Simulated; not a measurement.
# Rh3Cl: a trial structure relaxed

Where does Rh3Cl go from the start given, Li3N type (P6/mmm, No. 191)?

Program: an electronic-structure code. Level of theory: DFT PBE, scalar-relativistic, plane waves, PAW. These are calculated values, not measurements.

### 1 The starting structure

It takes space group P6/mmm (No. 191, hexagonal). The conventional cell has a = 4.193 Å, b = 4.193 Å, c = 4.426 Å, α = 90.00°, β = 90.00°, γ = 120.00°. Rh (site symmetry 6/mmm) is surrounded by 2 Cl at 2.21 Å. Rh (site symmetry -6m2) is surrounded by 3 Rh at 2.42 Å and 3 Cl at 2.42 Å. Cl (site symmetry 6/mmm) has 8 Rh at 2.21 to 2.42 Å as nearest neighbours.

Coordinates:

```cif
data_structure
_symmetry_space_group_name_H-M 'P6/mmm'
_symmetry_Int_Tables_number 191
_cell_length_a 4.1934
_cell_length_b 4.1934
_cell_length_c 4.4257
_cell_angle_alpha 90.000
_cell_angle_beta 90.000
_cell_angle_gamma 120.000
_cell_volume 67.40
loop_
_atom_site_label
_atom_site_type_symbol
_atom_site_symmetry_multiplicity
_atom_site_Wyckoff_symbol
_atom_site_fract_x
_atom_site_fract_y
_atom_site_fract_z
_atom_site_occupancy
Rh1 Rh 1 b 0.00000 0.00000 0.50000 1
Rh2 Rh 2 c 0.33333 0.66667 0.00000 1
Cl1 Cl 1 a 0.00000 0.00000 0.00000 1
```

### 2 Quick check of gap, pressure and forces

input.yaml reads:

```yaml
crystal:
  lattice:
    - [4.1934449774, 0.0, 0.0]
    - [-2.0967224887, 3.6316298799, 0.0]
    - [0.0, 0.0, 4.4257460154]
  atoms:
    - { symbol: Rh, position: [0.0, 0.0, 0.5], spin: 1.0 }
    - { symbol: Rh, position: [0.3333333333, 0.6666666667, 0.0], spin: 1.0 }
    - { symbol: Rh, position: [0.6666666667, 0.3333333333, 0.0], spin: 1.0 }
    - { symbol: Cl, position: [0.0, 0.0, 0.0] }
basis:
  ecutwfc: 420
kpoints:
  mp_grid: { grid: [6, 6, 4] }
hamiltonian:
  xc: pbe
scf:
  occupations: { method: gaussian, width: 0.1 }
  lower_state_search: "off"
output:
  forces: true
  stress: true
  eigenvalues: true
  populations: true
magnetization:
  spin_polarized: true
```

Started as:

```sh
$ dft run input.yaml --threads 1 --pin off --max-ram 2560MiB --backend cpu --events-out ev --progress --plain --runs-dir out
```

The program printed:

```text
[... 46 lines left out ...]
SCF 1 converged in 15 iterations: F = -20282.591935 eV  dr2 = 9.97e-10
SCF converged after 15 iterations
Magnetization: 1.7137 μB (29.8568 up, 28.1432 down)
Absolute magnetization: 1.7302 μB (∫|ρ↑−ρ↓|, with the PAW one-centre terms)
Spin contamination: 0.0067 ħ² per cell (⟨S²⟩ above its minimum at these occupations)
Per-site moments (μB) at R_I (Å): [(0.533073878863097, 0.9128101156762499), (0.46413126149193096, 0.9986982169588409), (0.464131261491931, 0.9986982169588409), (0.03948587592772828, 0.9128101156762499)]
Free energy (F): -20282.591935 eV
Harris-Foulkes:  -20282.591935 eV  (|F-HF|=1.06e-10)
Internal energy: -20282.561524 eV  (E = F + TS)
E sigma→0 (E₀):  -20282.576729 eV
Entropy (-TS):   -0.030411 eV (-7.603 meV/atom)
Fermi energy:    15.403962 eV
--- Per-component energies (eV) ---
  E_band       = -554.068541
  E_kinetic    = 1899.958493
  E_local      = -6885.288102  (includes V_loc(G=0)·N_el)
  E_nonlocal   = 1108.416204
  E_hartree    = 2551.417336
  E_xc         = -772.092289
  E_vxc        = -956.917590  (∫ρ·V_xc dr)
  E_paw        = -11428.513931  (= ΣΔE_a)
  E_vpaw       = -823.073065  (= ΣTr[D̂ρ^β])
  E_aug_tail   = 0.002756  (compensation charges beyond the density's cutoff)
  E_ewald      = -6756.461992
  E_smearing   = -0.030411  (= −TS)
  E_closure    = -0.000000  (closes the sum)
  Σ components = -20282.591935   (vs F -20282.591935, Δ=0.00e0)
--- Forces (eV/Å), atoms counted from 1 ---
  atom   1  Rh     0.00000000     0.00000000     0.00000000
  atom   2  Rh    -0.00000000    -0.00000000    -0.00000000
  atom   3  Rh    -0.00000000     0.00000000     0.00000000
  atom   4  Cl     0.00000000     0.00000000     0.00000000
  max |Σ_I F_I| component: 3.70e-17 eV/Å
--- Stress (GPa, compression-positive) ---
       22.472563       0.000000       0.000000
       -0.000000      22.472563       0.000000
        0.000000       0.000000       0.671160
  P = ⅓ Tr σ = 15.2054 GPa (152.054 kbar)
--- Band table (eV; the first three rows and the last of 42) ---
  k-point 0 ↑: bands = ["-63.2758", "-63.0663", "-62.5500", "-31.7183", "-31.7183", "-31.0494", "-31.0101", "-31.0101", "-30.8328", "-30.6609", "-30.2770", "-30.2770", "-4.4837", "6.3416", "6.3416", "8.1539", "11.2170", "11.7222", "12.0989", "12.0989", "12.1621", "12.1621", "12.3675", "12.3675", "13.9063", "13.9063", "14.6455", "15.1447", "15.1447", "15.1670", "16.8350", "16.8350", "20.4361", "20.5131", "20.9147", "20.9147", "25.2099"]
  k-point 1 ↑: bands = ["-63.2758", "-63.0663", "-62.5499", "-31.7183", "-31.7183", "-31.0480", "-31.0098", "-31.0098", "-30.8376", "-30.6611", "-30.2773", "-30.2773", "-4.2973", "6.2167", "6.2167", "6.8438", "11.6927", "11.8491", "11.8491", "12.1433", "12.2017", "12.2017", "12.9200", "12.9200", "14.2432", "14.2432", "14.7781", "14.8598", "14.8598", "15.6786", "16.9586", "16.9586", "18.7185", "20.7350", "20.7350", "23.4067", "23.4713"]
  k-point 2 ↑: bands = ["-63.2758", "-63.0663", "-62.5499", "-31.7183", "-31.7183", "-31.0466", "-31.0095", "-31.0095", "-30.8424", "-30.6614", "-30.2776", "-30.2776", "-4.0957", "5.8723", "6.1014", "6.1014", "11.6761", "11.6761", "12.2082", "12.2082", "12.2533", "12.5409", "13.9399", "13.9399", "14.1144", "14.1144", "14.5454", "14.5454", "14.6944", "14.9185", "17.1057", "17.1057", "19.9213", "20.5460", "20.5460", "22.4086", "22.4086"]
  k-point 20 ↓: bands = ["-62.7969", "-62.7969", "-62.0928", "-31.4958", "-31.0352", "-31.0352", "-30.5938", "-30.5699", "-30.2540", "-30.2540", "-29.7902", "-29.7902", "-3.7670", "5.8287", "6.6273", "6.6273", "10.9004", "11.2020", "11.2020", "12.1381", "12.6228", "12.6228", "13.7800", "13.7800", "14.4485", "14.4485", "15.5873", "15.7916", "15.7916", "16.3149", "16.4515", "18.7720", "18.7720", "21.9315", "22.0326", "22.0326", "23.4246"]
--- Löwdin populations: 4 sites ---
  site symbol       q [e]    m [muB]
     0     Rh     16.9680     0.6378
     1     Rh     16.9047     0.5117
     2     Rh     16.9047     0.5117
     3     Cl      6.7398     0.0692
  spilling = 0.008325 (of n_electrons = 58.000000)
```

Wall time 4.2 s (1 thread of Intel Xeon 6975P-C (Granite Rapids), shared host); peak memory 0.42 GiB.

Per atom:

```csv
atom,moment in the atom's sphere (μB),Löwdin electrons
Rh1,0.53,16.97
Rh2,0.46,16.90
Rh3,0.46,16.90
Cl4,0.04,6.74
```

The Löwdin counts miss 0.48 of the 58 electrons, which the atomic orbitals do not span, so they are no charges.

Read-out: pressure 15.2 GPa, largest force 0.00 eV/Å, gap on this mesh none (metal). Stress or forces are large, so a loose relaxation on a coarse mesh comes first.

### 3 A loose first relaxation

input.yaml reads:

```yaml
crystal:
  lattice:
    - [4.1934449774, 0.0, 0.0]
    - [-2.0967224887, 3.6316298799, 0.0]
    - [0.0, 0.0, 4.4257460154]
  atoms:
    - { symbol: Rh, position: [0.0, 0.0, 0.5], spin: 0.59 }
    - { symbol: Rh, position: [0.3333333333, 0.6666666667, 0.0], spin: 0.51 }
    - { symbol: Rh, position: [0.6666666667, 0.3333333333, 0.0], spin: 0.51 }
    - { symbol: Cl, position: [0.0, 0.0, 0.0] }
basis:
  ecutwfc: 420
kpoints:
  mp_grid: { grid: [6, 6, 4] }
hamiltonian:
  xc: pbe
scf:
  occupations: { method: gaussian, width: 0.1 }
  lower_state_search: "off"
output:
  forces: true
  stress: true
  eigenvalues: true
  populations: true
magnetization:
  spin_polarized: true
relax:
  adjacent_minimum: "off"
  f_tol: 0.04
  max_steps: 70
  cell: { stress_tol: 0.4 }
```

Started as:

```sh
$ dft run input.yaml --threads 1 --pin off --max-ram 2560MiB --backend cpu --events-out ev --progress --plain --runs-dir out
```

The program printed:

```text
Warning: RAYON_NUM_THREADS=1 ignored (pool sized by the plan → 1); use --threads N
Engine: dft, x86_64-unknown-linux-gnu
Pseudopotentials: kind: paw
Pseudopotential: Rh, paw, valence charge 17, recommended cutoff 420 eV (normal), Rh.paw
Pseudopotential: Cl, paw, valence charge 7, recommended cutoff 420 eV (normal), Cl.paw
Functional definition: PBE
  parameter kappa = 0.804
  parameter beta = 0.06672455060314922
  exchange = pbe_x(kappa = kappa, mu = beta*pi^2/3)
  correlation = pbe_c(beta = beta)
Crystal: 4 atoms, lattice volume = 67.400 Å³
Basis set: ecut = 420 eV, 1281 PW (Γ), exchange–correlation on 60×60×60 points (8 copies of the dense FFT grid, shifted against one another)
Bands: 36, of which v1, the nominal top of the filled ones, is band 29 counted from 1 (28 counted from 0)
Symmetry: 24 space group operations
Space group: P6/mmm (ITA 191), of the structure as read, at distance tolerance 4.1e-5 Å
Magnetic group: BNS 191.233 (UNI 1463), of the structure as read, at distance tolerance 4.1e-5 Å
k-points: 21 of 144
Non-local potential: Rh, projectors of the file, l = 0: 3, l = 1: 2, l = 2: 2, l = 3: 1
Non-local potential: Cl, projectors of the file, l = 0: 2, l = 1: 2, l = 2: 2
PAW form: soft (Blöchl's): semilocal exchange-correlation on the pseudo side does not see the compensation charge
PAW one-centre angular grid: Rh, 590 points (default); XC on 64 Gauss nodes
PAW one-centre angular grid: Cl, 110 points (default); XC on 64 Gauss nodes
Initial density: superposition of atomic densities (chi_scale 0.1, normalization cell, long waves kept (reshape's long-wave potential 0.00 eV rms))
Starting moments: Σ|m| = 1.61 μB on 3 of 4 sites
Initial wavefunctions: pseudopotential atomic-orbital guess
Functional: x = pbe(κ = 0.804, μ = 0.2195149727645171), c = pbe(β = 0.06672455060314922)
SCF iter   1: F=—  HF=-20283.784959 eV  |F-HF|=—  |Δ(HF+E_count)|=         —  Δρ=4.89e-2 (↑4.29e-2 ↓4.89e-2)  dr2=5.10e0  dr2_m=1.90e-1  M=0.739 μB ∫|m|=0.751 μB  β_m=0.30  ethr=3.10e-3  ⟨swp⟩=6.1  Hψ=5911  notcnv=0  defer=1
preconditioner: auto → Kerker (q_TF=auto, 2.661 Å⁻¹)  [metal: Δε(μ)=0.020 eV  Ē_g=7.823 eV  σ=0.100 eV  W_gap=0.11  n_scr=20 (ndim 8)  ℏωp=26.4 eV  f_vac=0.008  D(μ)=6.13/eV (n_scr^D=70)]
spin=Collinear: Kerker preconditioning applied to the charge; magnetization (m = ρ↑ − ρ↓) channel mixes plain (no charge-response kernel on spin).
SCF iter   2: F=—  HF=-20283.064469 eV  |F-HF|=—  |Δ(HF+E_count)|=   7.20e-1  Δρ=2.70e-2 (↑2.69e-2 ↓2.70e-2)  dr2=2.00e0  dr2_m=5.23e-2  M=1.152 μB ∫|m|=1.154 μB  β_m=0.30  ethr=3.10e-3  ⟨swp⟩=2.0  Hψ=2047  notcnv=0  defer=65
SCF iter   3: F=—  HF=-20282.657274 eV  |F-HF|=—  |Δ(HF+E_count)|=   4.07e-1  Δρ=1.18e-2 (↑1.17e-2 ↓1.18e-2)  dr2=4.56e-1  dr2_m=1.73e-2  M=1.363 μB ∫|m|=1.366 μB  β_m=0.30  ethr=3.10e-3  ⟨swp⟩=2.0  Hψ=2293  notcnv=0  defer=65
SCF iter   4: F=—  HF=-20282.606929 eV  |F-HF|=—  |Δ(HF+E_count)|=   5.03e-2  Δρ=9.21e-3 (↑7.04e-3 ↓9.21e-3)  dr2=1.35e-1  dr2_m=1.65e-2  M=1.448 μB ∫|m|=1.452 μB  β_m=1.00  ethr=7.87e-4  ⟨swp⟩=2.1  Hψ=2014  notcnv=0  defer=61
SCF iter   5: F=—  HF=-20282.589431 eV  |F-HF|=—  |Δ(HF+E_count)|=   1.75e-2  Δρ=4.08e-3 (↑3.41e-3 ↓4.08e-3)  dr2=1.99e-2  dr2_m=3.02e-3  M=1.548 μB ∫|m|=1.557 μB  β_m=1.00  ethr=2.32e-4  ⟨swp⟩=2.1  Hψ=2250  notcnv=0  defer=61
SCF iter   6: F=—  HF=-20282.588298 eV  |F-HF|=—  |Δ(HF+E_count)|=   1.13e-3  Δρ=1.91e-3 (↑1.91e-3 ↓1.80e-3)  dr2=6.74e-3  dr2_m=6.72e-4  M=1.599 μB ∫|m|=1.610 μB  β_m=1.00  ethr=3.43e-5  ⟨swp⟩=1.0  Hψ=1451  notcnv=0  defer=61
SCF iter   7: F=—  HF=-20282.588561 eV  |F-HF|=—  |Δ(HF+E_count)|=   2.64e-4  Δρ=1.17e-3 (↑1.17e-3 ↓1.05e-3)  dr2=1.29e-3  dr2_m=1.95e-4  M=1.625 μB ∫|m|=1.638 μB  β_m=0.30  ethr=1.16e-5  ⟨swp⟩=2.4  Hψ=2500  notcnv=0  defer=61
Mixer restart at iter 7: flushing history
spin-set hold released at iteration 7 (site moments contracting): the magnetisation degrees of freedom join the quasi-Newton model from the next iteration; the mixer history was flushed
SCF iter   8: F=—  HF=-20282.590042 eV  |F-HF|=—  |Δ(HF+E_count)|=   1.48e-3  Δρ=1.01e-3 (↑1.01e-3 ↓8.78e-4)  dr2=9.57e-4  dr2_m=2.47e-4  M=1.637 μB ∫|m|=1.650 μB  β_m=0.65  ethr=2.22e-6  ⟨swp⟩=1.0  Hψ=1451  notcnv=0  defer=61
SCF iter   9: F=—  HF=-20282.592068 eV  |F-HF|=—  |Δ(HF+E_count)|=   2.03e-3  Δρ=1.37e-3 (↑5.66e-4 ↓1.37e-3)  dr2=3.26e-3  dr2_m=2.58e-4  M=1.679 μB ∫|m|=1.694 μB  β_m=0.60  ethr=1.65e-6  ⟨swp⟩=2.0  Hψ=2048  notcnv=0  defer=61
SCF iter  10: F=—  HF=-20282.591953 eV  |F-HF|=—  |Δ(HF+E_count)|=   1.15e-4  Δρ=5.70e-4 (↑5.70e-4 ↓5.61e-4)  dr2=5.62e-4  dr2_m=1.27e-4  M=1.689 μB ∫|m|=1.705 μB  β_m=0.77  ethr=1.65e-6  ⟨swp⟩=2.0  Hψ=1765  notcnv=0  defer=61
SCF iter  11: F=—  HF=-20282.592018 eV  |F-HF|=—  |Δ(HF+E_count)|=   6.51e-5  Δρ=1.98e-4 (↑1.98e-4 ↓1.16e-4)  dr2=3.03e-5  dr2_m=1.25e-5  M=1.704 μB ∫|m|=1.720 μB  β_m=0.88  ethr=9.68e-7  ⟨swp⟩=1.1  Hψ=1483  notcnv=0  defer=61
SCF iter  12: F=—  HF=-20282.591935 eV  |F-HF|=—  |Δ(HF+E_count)|=   8.32e-5  Δρ=8.79e-5 (↑4.36e-5 ↓8.79e-5)  dr2=6.11e-6  dr2_m=1.47e-6  M=1.711 μB ∫|m|=1.728 μB  β_m=0.79  ethr=5.22e-8  ⟨swp⟩=2.3  Hψ=2354  notcnv=0  defer=61
SCF iter  13: F=—  HF=-20282.591935 eV  |F-HF|=—  |Δ(HF+E_count)|=   2.70e-8  Δρ=3.00e-5 (↑1.39e-5 ↓3.00e-5)  dr2=5.70e-7  dr2_m=2.37e-7  M=1.713 μB ∫|m|=1.730 μB  β_m=0.89  ethr=1.05e-8  ⟨swp⟩=2.1  Hψ=2073  notcnv=0  defer=61
SCF iter  14: F=—  HF=-20282.591935 eV  |F-HF|=—  |Δ(HF+E_count)|=   1.05e-7  Δρ=1.07e-5 (↑2.84e-6 ↓1.07e-5)  dr2=1.76e-7  dr2_m=1.79e-8  M=1.714 μB ∫|m|=1.730 μB  β_m=0.95  ethr=9.82e-10  ⟨swp⟩=2.4  Hψ=2152  notcnv=0  defer=61
iter 15 did not close the SCF: its close was put off until two iterations running show no level that it waits for move by more than its bar (scf_convergence_deferred on its scf_iter line)
SCF iter  15: F=-20282.591935 eV  HF=-20282.591935 eV  |F-HF|=6.66e-9  |Δ(HF+E_count)|=  3.93e-10  Δρ=2.16e-6 (↑1.03e-6 ↓2.16e-6)  dr2=9.61e-9  dr2_m=5.98e-10  M=1.714 μB ∫|m|=1.730 μB  β_m=0.97  ethr=1.72e-10  ⟨swp⟩=9.8  Hψ=5142  notcnv=0
iter 16 did not close the SCF: its close was put off until two iterations running show no level that it waits for move by more than its bar (scf_convergence_deferred on its scf_iter line)
SCF iter  16: F=-20282.591935 eV  HF=-20282.591935 eV  |F-HF|=3.17e-10  |Δ(HF+E_count)|=  9.09e-11  Δρ=8.98e-7 (↑5.13e-7 ↓8.98e-7)  dr2=5.95e-10  dr2_m=1.33e-10  M=1.714 μB ∫|m|=1.730 μB  β_m=0.99  ethr=1.66e-11  ⟨swp⟩=1.5  Hψ=3466  notcnv=0
SCF iter  17: F=-20282.591935 eV  HF=-20282.591935 eV  |F-HF|=3.64e-12  |Δ(HF+E_count)|=  1.09e-11  Δρ=2.61e-7 (↑1.32e-7 ↓2.61e-7)  dr2=3.50e-11  dr2_m=9.57e-12  M=1.714 μB ∫|m|=1.730 μB  ethr=1.03e-12  ⟨swp⟩=1.0  Hψ=3998  notcnv=0
SCF 1 converged in 17 iterations: F = -20282.591935 eV  dr2 = 3.50e-11
relax step   1: F+E_penalty+E_count = -20282.59193500 eV  Δ(F+E_penalty+E_count) = +0.000e0 eV  max|allowed force component| = 1.249e-16 eV/Å  Δτ_max = 0.0000 Å  P = +15.205 GPa  Ω = 67.400 Å³  (17 SCF iters, dr2 threshold 1.00e-7 eV, accepted)
[... 21 lines left out ...]
relax step   2: F+E_penalty+E_count = -20283.03165139 eV  Δ(F+E_penalty+E_count) = -4.397e-1 eV  max|allowed force component| = 7.401e-17 eV/Å  Δτ_max = 0.0000 Å  P = +2.936 GPa  Ω = 72.963 Å³  energy of the carried Pulay correction = -2.951e-3 eV  (11 SCF iters, dr2 threshold 4.00e-7 eV, accepted)
[... 15 lines left out ...]
relax step   3: F+E_penalty+E_count = -20283.07058393 eV  Δ(F+E_penalty+E_count) = -3.893e-2 eV  max|allowed force component| = 2.776e-17 eV/Å  Δτ_max = 0.0000 Å  P = +0.679 GPa  Ω = 74.443 Å³  energy of the carried Pulay correction = -3.725e-3 eV  (9 SCF iters, dr2 threshold 4.00e-7 eV, accepted)
[... 16 lines left out ...]
relax step   4: F+E_penalty+E_count = -20283.07570061 eV  Δ(F+E_penalty+E_count) = -5.117e-3 eV  max|allowed force component| = 2.012e-16 eV/Å  Δτ_max = 0.0000 Å  P = -0.061 GPa  Ω = 74.950 Å³  energy of the carried Pulay correction = -4.010e-3 eV  (9 SCF iters, dr2 threshold 4.00e-7 eV, accepted)
[... 14 lines left out ...]
relax step   5: F+E_penalty+E_count = -20283.07932092 eV  Δ(F+E_penalty+E_count) = -3.620e-3 eV  max|allowed force component| = 1.550e-16 eV/Å  Δτ_max = 0.0000 Å  P = -0.040 GPa  Ω = 74.950 Å³  stress off target by 5.60e-2 GPa  SCF on the basis re-selected at this cell (its energy is not comparable with the rows above)  (9 SCF iters)
basis re-selected at this cell: Δ(F+E_penalty+E_count) = -3.620e-3 eV, ΔP = +0.021 GPa vs the last step (what re-selecting the basis moved, of the pressure what is left beyond the Pulay correction that the steps carried, after the strain that the cell walked since its last selection, with what the two solves' SCF thresholds leave and, on support functions, any second-order correction that the steps lacked; it is no measure of the basis error at this ecutwfc). This SCF's stress stands 5.60e-2 GPa from its target on what of the cell is left free (relax.cell.stress_tol is 4.00e-1 GPa) and its largest allowed force component is 1.55e-16 eV/Å (relax.f_tol is 4.00e-2 eV/Å): within both
SCF converged after 9 iterations
Magnetization: 2.5630 μB (30.2815 up, 27.7185 down)
Absolute magnetization: 2.6006 μB (∫|ρ↑−ρ↓|, with the PAW one-centre terms)
Spin contamination: 0.0104 ħ² per cell (⟨S²⟩ above its minimum at these occupations)
Per-site moments (μB) at R_I (Å): [(0.5884098267028572, 0.9050556485331448), (0.8379422127145328, 1.057651788251018), (0.8379422127145328, 1.057651788251018), (0.05039576146977888, 0.9050556485331448)]
Free energy (F): -20283.079321 eV
Harris-Foulkes:  -20283.079321 eV  (|F-HF|=1.06e-10)
Internal energy: -20283.037595 eV  (E = F + TS)
E sigma→0 (E₀):  -20283.058458 eV
Entropy (-TS):   -0.041726 eV (-10.432 meV/atom)
Fermi energy:    13.290636 eV
--- Per-component energies (eV) ---
  E_band       = -656.189270
  E_kinetic    = 1888.651262
  E_local      = -7137.469436  (includes V_loc(G=0)·N_el)
  E_nonlocal   = 1108.108306
  E_hartree    = 2628.907152
  E_xc         = -767.857634
  E_vxc        = -951.048291  (∫ρ·V_xc dr)
  E_paw        = -11427.871698  (= ΣΔE_a)
  E_vpaw       = -822.249484  (= ΣTr[D̂ρ^β])
  E_aug_tail   = 0.002775  (compensation charges beyond the density's cutoff)
  E_ewald      = -6575.508322
  E_smearing   = -0.041726  (= −TS)
  E_closure    = 0.000000  (closes the sum)
  Σ components = -20283.079321   (vs F -20283.079321, Δ=0.00e0)
--- Forces (eV/Å), atoms counted from 1 ---
  atom   1  Rh    -0.00000000     0.00000000     0.00000000
  atom   2  Rh    -0.00000000    -0.00000000     0.00000000
  atom   3  Rh     0.00000000     0.00000000    -0.00000000
  atom   4  Cl    -0.00000000     0.00000000     0.00000000
  max |Σ_I F_I| component: 1.85e-17 eV/Å
--- Stress (GPa, compression-positive) ---
       -0.031644       0.000000      -0.000000
        0.000000      -0.031644      -0.000000
       -0.000000       0.000000      -0.056006
  P = ⅓ Tr σ = -0.0398 GPa (-0.398 kbar)
--- Band table (eV; the first three rows and the last of 42) ---
  k-point 0 ↑: bands = ["-65.1457", "-65.0413", "-64.6741", "-33.3840", "-33.3840", "-33.1651", "-32.9703", "-32.9703", "-32.8412", "-32.7457", "-32.4007", "-32.4007", "-5.8781", "5.3011", "5.3011", "6.5795", "9.3457", "10.0674", "10.4663", "10.4663", "10.5149", "10.5149", "10.5448", "10.5448", "11.8501", "11.8501", "12.3807", "12.8465", "12.8465", "12.9792", "13.9674", "13.9674", "18.1317", "18.5041", "18.5041", "18.5436"]
[... 3 lines left out ...]
--- Relaxed structure (4 steps of the walk, 4 accepted, 1 SCFs on fresh bases) ---
  F+E_penalty+E_count = -20283.07932092 eV   max|allowed force component| = 1.550e-16 eV/Å   (the final SCF, on the basis selected at the relaxed cell)
  cell:  # Å, volume = 74.9498 Å³
    - [4.440985779313559, 5.2920892677926075e-34, -1.0584178535585215e-33]
    - [-2.2204928896567795, 3.846006502730975, 3.3959011404615896e-18]
    - [-1.117050211269282e-33, 4.138471275522601e-18, 4.388148598948581]
  atoms:
    - { symbol: Rh, position: [1.4444474582904269e-34, -9.62964972193618e-35, 0.5] }
    - { symbol: Rh, position: [0.3333333333333333, 0.6666666666666667, 4.81482486096809e-34] }
    - { symbol: Rh, position: [0.6666666666666667, 0.3333333333333333, -3.3703774026776627e-34] }
    - { symbol: Cl, position: [5.485118333112644e-34, 3.698437238772005e-34, 0.0] }
--- Löwdin populations: 4 sites ---
  site symbol       q [e]    m [muB]
     0     Rh     16.9578     0.7049
     1     Rh     16.8997     0.8988
     2     Rh     16.8997     0.8988
     3     Cl      6.8144     0.0843
  spilling = 0.007387 (of n_electrons = 58.000000)
```

It took 19 s on 1 thread of Intel Xeon 6975P-C (Granite Rapids), shared host; peak memory 0.45 GiB.

The steps of the relaxation:

```csv
step,E - E(step 1) (eV/cell),largest force component (eV/Å),pressure (GPa),volume (Å³)
1,0.0000,0.0000,15.21,67.40
2,-0.4397,0.0000,2.94,72.96
3,-0.4786,0.0000,0.68,74.44
4,-0.4838,0.0000,-0.06,74.95
5,-0.4874,0.0000,-0.04,74.95
```

Step 1 is the start. Step 5 repeats the geometry before it on a plane-wave basis chosen anew for that cell, so its energy need not be comparable with the rows above.

|  | before | after | change |
| --- | --- | --- | --- |
| a (Å) | 4.193 | 4.441 | +5.9 % |
| b (Å) | 4.193 | 4.441 | +5.9 % |
| c (Å) | 4.426 | 4.388 | -0.8 % |
| volume (Å³/atom) | 16.85 | 18.74 | +11.2 % |
| shortest distance (Å) | 2.213 | 2.194 | -0.8 % |
| space group (0.01 Å) | P6/mmm | P6/mmm | same |

The run keeps the 24 symmetry operations of the start, so it could not have lowered the symmetry.

Per atom:

```csv
atom,moment in the atom's sphere (μB),Löwdin electrons
Rh1,0.59,16.96
Rh2,0.84,16.90
Rh3,0.84,16.90
Cl4,0.05,6.81
```

The Löwdin counts miss 0.43 of the 58 electrons, which the atomic orbitals do not span, so they are no charges.

[end of part 1 of 2]
